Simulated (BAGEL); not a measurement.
**singlet [SiNH2Cl2]−: levels of theory compared**

Aim: a comparison of 5 runs (HF/STO-3G, B3LYP/6-31G*, B3LYP/def2-SVPD, PBE0/def2-SVPD, RI-MP2/def2-SVPD) of singlet [SiNH2Cl2]−. 

Program for the calculation: BAGEL 1.2.2.

### Step 1. The structure to begin with

[SiNH2Cl2]−: 6 atoms, total charge -1, spin state singlet. SMILES of the parent species: `[NH][SiH](Cl)Cl`. The shape is that of a PBE0-D4/def2-TZVP optimisation. This is one conformer, not always the lowest. That shape belongs to the parent species and isn't relaxed for this state.

Bond lengths: N1–Si2 1.734 Å, Si2–Cl3 2.043 Å, Si2–Cl4 2.043 Å, N1–H5 1.023 Å, Si2–H6 1.469 Å. Angles: N1–Si2–Cl3 109.1°, N1–Si2–Cl4 109.2°, Cl3–Si2–Cl4 110.5°, N1–Si2–H6 110.8°, Cl3–Si2–H6 108.6°, Cl4–Si2–H6 108.6°, Si2–N1–H5 113.3°.

### Step 2. The energy at HF/STO-3G (density fitting with qzvpp-jkfit) (run 1)

The input, hf.json:

```json
{ "bagel": [

{
  "title": "molecule",
  "basis": "sto-3g",
  "df_basis": "qzvpp-jkfit",
  "angstrom": true,
  "geometry": [
    { "atom": "N", "xyz": [       1.403700,      -0.215500,      -0.163600 ] },
    { "atom": "Si", "xyz": [      -0.241000,       0.041900,       0.320800 ] },
    { "atom": "Cl", "xyz": [      -0.912300,       1.791200,      -0.492500 ] },
    { "atom": "Cl", "xyz": [      -1.382400,      -1.527300,      -0.317200 ] },
    { "atom": "H", "xyz": [       1.520600,      -0.288300,      -1.176900 ] },
    { "atom": "H", "xyz": [      -0.346400,       0.133900,       1.783200 ] }
  ]
},

{
  "title": "hf",
  "charge": -1
},

{
  "title": "print",
  "file": "orbitals.molden",
  "orbitals": true
}

]}
```

On the command line:

```bash
$ BAGEL_NUM_THREADS=1 BAGEL hf.json > hf.out
```

What it wrote:

```text
* using 1 threads per process

  ===============================================================
  ===============================================================

  *** Geometry ***

  { "atom" : "N", "xyz" : [      2.652609,     -0.407236,     -0.309159 ] },
  { "atom" : "Si", "xyz" : [     -0.455424,      0.079180,      0.606224 ] },
  { "atom" : "Cl", "xyz" : [     -1.723997,      3.384877,     -0.930690 ] },
  { "atom" : "Cl", "xyz" : [     -2.612357,     -2.886179,     -0.599421 ] },
  { "atom" : "H", "xyz" : [      2.873518,     -0.544808,     -2.224019 ] },
  { "atom" : "H", "xyz" : [     -0.654601,      0.253034,      3.369760 ] },

  Number of auxiliary basis functions:      497

  Since a DF basis is specified, we compute 2- and 3-index integrals:
    o Being stored without compression. Storage requirement is 0.005 GB

  Number of basis functions:       34
  Number of electrons      :       57

    * METHOD: MOLECULE                             0.17

  *** RHF ***

  === Nuclear Repulsion ===
   264.8061875089

      * DIIS with orbital gradients will be used.

  === RHF iteration (sto-3g) ===
      0      -1249.44094456          0.01905139           0.03
      1      -1249.55480879          0.01063003           0.03
      2      -1249.60518107          0.00133779           0.03
[... 8 lines of this table left out ...]
     11      -1249.60654262          0.00000000           0.03
    * SCF iteration converged.

    * Permanent dipole moment:
           (    1.540354,    -0.235315,    -0.368853) a.u.

    * METHOD: HF                                   0.48

    * METHOD: PRINT                                0.00

  ===============================================================
```

Wall time 0.82 s (1 thread of Arm Neoverse V2, shared host); peak memory 0.081 GiB.

### Step 3. A single-point energy at B3LYP/6-31G(d) (density fitting with qzvpp-jkfit, spherical functions) (run 2)

The input, input.json:

```json
{ "bagel" : [

{
  "title" : "molecule",
  "basis" : "6-31gs.json",
  "df_basis" : "qzvpp-jkfit",
  "angstrom" : true,
  "geometry" : [
    { "atom" : "N", "xyz" : [    1.403700,   -0.215500,   -0.163600 ] },
    { "atom" : "Si", "xyz" : [   -0.241000,    0.041900,    0.320800 ] },
    { "atom" : "Cl", "xyz" : [   -0.912300,    1.791200,   -0.492500 ] },
    { "atom" : "Cl", "xyz" : [   -1.382400,   -1.527300,   -0.317200 ] },
    { "atom" : "H", "xyz" : [    1.520600,   -0.288300,   -1.176900 ] },
    { "atom" : "H", "xyz" : [   -0.346400,    0.133900,    1.783200 ] }
  ]
},
{
  "title" : "ks",
  "xc_func" : "b3lyp",
  "charge" : -1
},
{
  "title" : "print",
  "file" : "orbitals.molden",
  "orbitals" : true
}

]}
```

The basis set 6-31G* is read from a file made from the Basis Set Exchange's data (not shown).

On the command line:

```bash
$ BAGEL_NUM_THREADS=1 BAGEL input.json > input.out
```

What it wrote:

```text
* using 1 threads per process

  ===============================================================
  ===============================================================

  *** Geometry ***

[... 19 lines left out ...]
    * Removing 11069 points whose weight is below 1.00e-10
[... 2 lines left out ...]
  === Nuclear Repulsion ===
   264.8061875089

       - DIIS with orbital gradients will be used.

  === KS iteration (b3lyp / 6-31gs.json) ===
      0      -1235.67982243          0.15411666           0.30
      1      -1206.25446688          0.24322392           0.29
      2      -1230.60923911          0.11494727           0.29
[... 15 lines of this table left out ...]
     18      -1265.95190253          0.00000001           0.29
    * SCF iteration converged.

    * Permanent dipole moment:
           (    1.578965,    -0.208243,     0.248751) a.u.

    * METHOD: KS                                   5.81

    * METHOD: PRINT                                0.01

  ===============================================================
```

Wall time 6.3 s (1 thread of Arm Neoverse V2, shared host); peak memory 0.32 GiB.

Runs 3 to 4 aren't shown in full; the table further down has their settings and results.

### Step 4. A single-point energy at RI-MP2/def2-SVPD (density fitting with qzvpp-jkfit) (run 5)

The input, mp2.json:

```json
{ "bagel": [

{
  "title": "molecule",
  "basis": "def2-svpd.json",
  "df_basis": "qzvpp-jkfit",
  "angstrom": true,
  "geometry": [
    { "atom": "N", "xyz": [    1.403700,   -0.215500,   -0.163600 ] },
    { "atom": "Si", "xyz": [   -0.241000,    0.041900,    0.320800 ] },
    { "atom": "Cl", "xyz": [   -0.912300,    1.791200,   -0.492500 ] },
    { "atom": "Cl", "xyz": [   -1.382400,   -1.527300,   -0.317200 ] },
    { "atom": "H", "xyz": [    1.520600,   -0.288300,   -1.176900 ] },
    { "atom": "H", "xyz": [   -0.346400,    0.133900,    1.783200 ] }
  ]
},
{ "title": "hf", "charge": -1 },
{ "title": "mp2", "charge": -1, "ncore": 16 }

]}
```

The basis set def2-SVPD is read from a file made from the Basis Set Exchange's data (not shown).

On the command line:

```bash
$ BAGEL_NUM_THREADS=1 BAGEL mp2.json > mp2.out
```

What it wrote:

```text
* using 1 threads per process

  ===============================================================
  ===============================================================

  *** Geometry ***

[... 30 lines left out ...]
    * SCF iteration converged.
[... 1 line left out ...]
    * Permanent dipole moment:
[... 2 lines left out ...]
    * METHOD: HF                                   2.15

  *** RHF ***

  === Nuclear Repulsion ===
   264.8061875089

      * DIIS with orbital gradients will be used.

  === RHF iteration (def2-svpd.json) ===
      0      -1263.24996918          0.00000000           0.13
    * SCF iteration converged.

    * Permanent dipole moment:
           (    1.925000,    -0.262392,     0.144012) a.u.

  === DF-MP2 calculation ===

    * freezing 16 orbitals
    * 3-index integral transformation done
    * assembly done

      MP2 correlation energy:   -0.5894203366      0.07

      MP2 total energy:       -1263.8393895168

    * METHOD: MP2                                  0.35

  ===============================================================
```

Wall time 2.9 s (1 thread of Arm Neoverse V2, shared host); peak memory 0.17 GiB.

### Step 5. All runs side by side

```tsv
run	level	frozen core orbitals	energy (Eh)	HOMO energy (eV)	LUMO energy (eV)	HOMO–LUMO gap (eV)	wall time
1	HF/STO-3G (density fitting with qzvpp-jkfit)	–	-1249.606543	1.25	14.46	13.21	0.82 s
2	B3LYP/6-31G* (density fitting with qzvpp-jkfit, spherical functions)	–	-1265.951903	0.38	5.56	5.18	6.3 s
3	B3LYP/def2-SVPD (density fitting with qzvpp-jkfit)	–	-1265.629848	-0.26	3.90	4.16	9.9 s
4	PBE0/def2-SVPD (density fitting with qzvpp-jkfit)	–	-1265.095362	-0.49	4.16	4.65	11 s
5	RI-MP2/def2-SVPD (density fitting with qzvpp-jkfit)	16	-1263.839390	–	–	–	2.9 s
```

### Step 6. What came out

| quantity | value |
| --- | --- |
| run 5: total energy | -1263.83939 Eh |
| run 5: correlation energy (16 core orbitals frozen) | -589.4 mEh |

Among the like runs compared (one geometry, species and surroundings), the HOMO–LUMO gap runs from 4.16 eV (B3LYP/def2-SVPD) to 13.21 eV (HF/STO-3G). The two ends differ in method and basis. The empty levels of an anion lie above zero and hang on the basis. Totals of different functionals can't be ranked against each other. In runs 1, 2 the HOMO lies above zero, so the outermost electron may be held by the basis alone. In run 1 the basis is minimal, so dipoles, gaps and forces are rough. All runs together took 31 s, the longest 11 s.
